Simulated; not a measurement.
# BaZn: the cost of one run

Method: DFT PBEsol, scalar-relativistic, plane waves, PAW.

2 further runs of the same task are left out: 2 that didn't finish.

### Step 1. The system as given

Symmetry: P-6m2, No. 187, hexagonal system. Conventional cell: a = 3.064 Å, b = 3.064 Å, c = 4.545 Å, α = 90.00°, β = 90.00°, γ = 120.00°. Mg (site symmetry -6m2) is surrounded by 6 Zn at 2.88 Å and 6 Mg at 3.06 Å. Around Zn (site symmetry -6m2) lie 6 Mg at 2.88 Å and 6 Zn at 3.06 Å.

As a file:

```cif
data_structure
_symmetry_space_group_name_H-M 'P-6m2'
_symmetry_Int_Tables_number 187
_cell_length_a 3.0637
_cell_length_b 3.0637
_cell_length_c 4.5452
_cell_angle_alpha 90.000
_cell_angle_beta 90.000
_cell_angle_gamma 120.000
_cell_volume 36.95
loop_
_atom_site_label
_atom_site_type_symbol
_atom_site_symmetry_multiplicity
_atom_site_Wyckoff_symbol
_atom_site_fract_x
_atom_site_fract_y
_atom_site_fract_z
_atom_site_occupancy
Mg1 Mg 1 b 0.00000 0.00000 0.50000 1
Zn1 Zn 1 e 0.66667 0.33333 0.00000 1
```

The structure comes from the Materials Project (structure only).

### Step 2. One element swapped, cell strained: Mg → Ba, first probe

What differs from the listed cell: Ba takes all sites of Mg, and lengths are scaled by 1.169 as a first guess of the size; strain xx, yy, zz, yz, xz, xy = +1.7, +1.7, +1.7, +0.0, +0.0, +0.0 %.

File input.yaml:

```yaml
crystal:
  lattice:
    - [3.6419819966, 0.0, 0.0]
    - [-1.8209909983, 3.1540489291, 0.0]
    - [0.0, 0.0, 5.4030623224]
  atoms:
    - { symbol: Ba, position: [0.0, 0.0, 0.5] }
    - { symbol: Zn, position: [0.66666667, 0.33333333, 0.0] }
basis:
  ecutwfc: 420
kpoints:
  mp_grid: { grid: [6, 6, 4] }
hamiltonian:
  xc: pbesol
scf:
  occupations: { method: gaussian, width: 0.1 }
output:
  forces: true
  stress: true
  eigenvalues: true
```

On the command line:

```bash
dft run input.yaml --threads 1 --pin off --max-ram 1331MiB --backend cpu --events-out ev --progress --plain --runs-dir out
```

**Question.** How long does this run take on 1 thread of an x86-64 CPU, shared host, and how much memory does it need?

About 1.4 s, with a peak of 0.36 GiB.
